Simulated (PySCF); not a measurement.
# NaAt: the SCF solver's settings

Aim: find out which solver settings change the answer for NaAt.

Computed with PySCF 2.14.0. Level: each script names its method and basis.

5 further runs of the same task are left out: 1 for a known fault of the program, 4 that didn't finish.

**1. Starting geometry**

NaAt: 2 atoms, charge 0, spin multiplicity 1.

Bond lengths: Na1–At2 2.790 Å.

**2. The run that the others are compared with**

File input.py:

```python
from pyscf import gto, scf, mp

mol = gto.M(
    atom='Na 0 0 0; At 0 0 2.79',
    basis='def2-tzvp',
    ecp={'At': 'def2-tzvp'},
    charge=0,
    spin=0,
    verbose=3,
)
mf = scf.RHF(mol)
mf.kernel()
mp.MP2(mf, frozen=5).kernel()
mf.dip_moment()
print('orbital energies (hartree):', mf.mo_energy[..., max(0, mol.nelec[1]-3):mol.nelec[0]+3].round(4))
```

Started as:

```
> OMP_NUM_THREADS=1 python input.py
```

Its log is not repeated here.

In short: E(SCF) = -423.291234 Eh, E(MP2) − E(SCF) = -0.69155 Eh, μ = 9.43 D (of the SCF density).

The bond length is a typed value, not an optimised one.

**3. Convergence threshold 1e-13 hartree**

Edit 1 changes convergence threshold: default → 1e-13 hartree.

input.py, as its differences from that of step 2:

```diff
@@ -11,2 +11,3 @@
 mf = scf.RHF(mol)
+mf.conv_tol = 1e-13
 mf.kernel()
```

Started as:

```
> OMP_NUM_THREADS=1 python input.py
```

The program printed:

```text
converged SCF energy = -423.291234176452
E(RMP2) = -423.98278483808  E_corr = -0.691550661627623
E(SCS-RMP2) = -423.909580514923  E_corr = -0.618346338470504
Dipole moment(X, Y, Z, Debye): -0.00000,  0.00000, -9.42914
orbital energies (hartree): [-0.3096 -0.2888 -0.2888 -0.0192  0.0413  0.0413]
```

Wall time 2 s (1 thread of Arm Neoverse V2, shared host).

Outcome: E(SCF) = -423.291234 Eh (no change), E(MP2) − E(SCF) = -0.69155 Eh, μ = 9.43 D (of the SCF density).

**4. Point-group symmetry on**

Edit 2 changes point-group symmetry: off → on.

input.py, as its differences from that of step 2:

```diff
@@ -8,2 +8,3 @@
     spin=0,
+    symmetry=True,
     verbose=3,
```

Started as:

```
> OMP_NUM_THREADS=1 python input.py
```

The program printed:

```text
converged SCF energy = -423.291234176451
E(RMP2) = -423.982784856106  E_corr = -0.691550679655862
E(SCS-RMP2) = -423.909580531301  E_corr = -0.618346354850108
Dipole moment(X, Y, Z, Debye):  0.00000,  0.00000, -9.42913
orbital energies (hartree): [-0.3096 -0.2888 -0.2888 -0.0192  0.0413  0.0413]
```

It took 1.7 s on 1 thread of Arm Neoverse V2, shared host.

Outcome: E(SCF) = -423.291234 Eh (no change), E(MP2) − E(SCF) = -0.69155 Eh, μ = 9.43 D (of the SCF density).

**5. Smearing width 0.05 hartree**

Edit 3 changes smearing width: none → 0.05 hartree; step after the SCF: mp2 → none.

input.py, as its differences from that of step 2:

```diff
@@ -1,2 +1,2 @@
-from pyscf import gto, scf, mp
+from pyscf import gto, scf
 
@@ -11,4 +11,4 @@
 mf = scf.RHF(mol)
+mf = scf.addons.smearing_(mf, sigma=0.05, method='fermi')
 mf.kernel()
-mp.MP2(mf, frozen=5).kernel()
 mf.dip_moment()
```

Started as:

```
> OMP_NUM_THREADS=1 python input.py
```

The program printed:

```text
converged SCF energy = -423.211597197212
Dipole moment(X, Y, Z, Debye): -0.00000, -0.00000, -6.06142
orbital energies (hartree): [-0.3326 -0.3074 -0.3074 -0.0226  0.04    0.04  ]
```

Wall time 1.6 s (1 thread of Arm Neoverse V2, shared host).

This run: E(SCF) = -423.211597 Eh (+2.1670 eV from the base), μ = 6.06 D.

The energy is that at the smeared occupations, without the entropy term.

**6. All runs together**

| run | E(SCF) (hartree) | from base (eV) | SCF dipole (D) | after the SCF |
| --- | --- | --- | --- | --- |
| base | -423.291234 | 0 | 9.43 | MP2 correlation -18.818 eV, core frozen |
| convergence threshold 1e-13 hartree | -423.291234 | 0.0000 | 9.43 | MP2 correlation -18.818 eV, core frozen |
| point-group symmetry on | -423.291234 | 0.0000 | 9.43 | MP2 correlation -18.818 eV, core frozen |
| smearing width 0.05 hartree | -423.211597 | +2.1670 | 6.06 | n/a |

Wall time on 1 thread of Arm Neoverse V2, shared host, start-up included: base 1.7 s; convergence threshold 1e-13 hartree 2 s; point-group symmetry on 1.7 s; smearing width 0.05 hartree 1.6 s.

In words: No change of the SCF energy comes from convergence threshold 1e-13 hartree or point-group symmetry on.
